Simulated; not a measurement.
# SiCl2 (SMILES Cl[Si]Cl) at revPBE/STO-3G

Aim: the electronic atomisation energy of SiCl2 at revPBE/STO-3G, from 3 runs. 

The calculation is run with an electronic-structure code.

39 further runs of the same task are left out: 5 that didn't finish, 34 set aside as unsound or not needed.

## (1) The structure to begin with

SiCl2 has 3 atoms, charge 0, and is taken as a singlet. SMILES: `Cl[Si]Cl`. The shape is that of a PBE0-D4/def2-TZVP optimisation.

Bond lengths: Cl1–Si2 2.077 Å, Si2–Cl3 2.077 Å. Angles: Cl1–Si2–Cl3 101.3°.

## (2) A single-point energy at revPBE/STO-3G

The input, in.yaml:

```yaml
crystal:
  periodic: [false, false, false]
  atoms:
    - symbol: Cl
      position_ang: [0.293800, 1.603800, 0.338000]
    - symbol: Si
      position_ang: [-0.770100, -0.010400, -0.422000]
    - symbol: Cl
      position_ang: [0.476300, -1.593400, 0.084000]
basis:
  gaussian:
    orbitals: STO-3G
hamiltonian:
  xc: {name: revPBE}
accuracy: high
```

Run with:

```console
$ dft run in.yaml --threads 1 --pin off --max-ram 2610MiB --events-out events.jsonl --progress --plain --runs-dir runs
```

Output:

```text
Warning: RAYON_NUM_THREADS=1 ignored (pool sized by the plan → 1); use --threads N
Functional definition: revPBE
  name "revPBE"
  parameter kappa = 1.245
  parameter beta = 0.06672455060314922
  exchange = pbe_x(kappa = kappa, mu = beta*pi^2/3)
  correlation = pbe_c(beta = beta)
481 factors; integrals over basis functions are off by at most 1.5e-8 eV
mean field evaluation 1: about -32551.5399 eV, gradient 2.2e1 eV
mean field evaluation 2: about -32540.7819 eV, gradient 5.6e1 eV
mean field evaluation 4: about -32554.3035 eV, gradient 5.4e-1 eV
mean field evaluation 8: about -32554.3004 eV, gradient 7.9e-3 eV
mean field evaluation 16: about -32554.3004 eV, gradient 2.7e-8 eV
mean field -32554.30038381 eV, -1196.3484730077 hartree, gradient 4.1e-9 eV, S^2 0.000000; 0 other end points of the search recorded, 0 dependent functions left out
reference -32554.30038582 eV, -1196.3484730816 hartree; 24, 24 occupied and 3, 3 virtual orbitals, 481 factors
Total energy: -32554.30038582 eV, -1196.3484730816 hartree
```

Wall time 1.3 s (1 thread of Arm Neoverse V1, shared host); peak memory 0.097 GiB.

## (3) The Cl atom at the same level

The input, in.yaml:

```yaml
crystal:
  periodic: [false, false, false]
  atoms:
    - symbol: Cl
      position_ang: [0.000000, 0.000000, 0.000000]
basis:
  gaussian:
    orbitals: STO-3G
magnetization:
  spin_polarized: true
  initial_magnetization: 1
hamiltonian:
  xc: {name: revPBE}
accuracy: high
```

Run the same way, it converges to -455.03639 Eh (log not shown).

## (4) The Si atom at the same level

The input, in.yaml:

```yaml
crystal:
  periodic: [false, false, false]
  atoms:
    - {symbol: Si, position_ang: [0.000000, 0.000000, 0.000000]}
basis:
  gaussian: {orbitals: STO-3G}
magnetization: {spin_polarized: true, initial_magnetization: 2}
hamiltonian: {xc: {name: revPBE}}
accuracy: high
```

Run the same way, it converges to -285.87250 Eh (log not shown).

## (5) Summary of results

At revPBE/STO-3G:

| quantity | value |
| --- | --- |
| molecule: total energy | -1196.34847 Eh |
| Cl atom: total energy | -455.03639 Eh |
| Cl atom: ⟨S²⟩ | 0.750 |
| Si atom: total energy | -285.87250 Eh |
| Si atom: ⟨S²⟩ | 2.000 |
| electronic atomisation energy | 10.971 eV |

**Reading.** Taking the molecule apart into free atoms costs 10.97 eV (1059 kJ/mol), before zero-point energy and without spin-orbit coupling. In a minimal basis such a difference can be off by several eV, whatever the method.
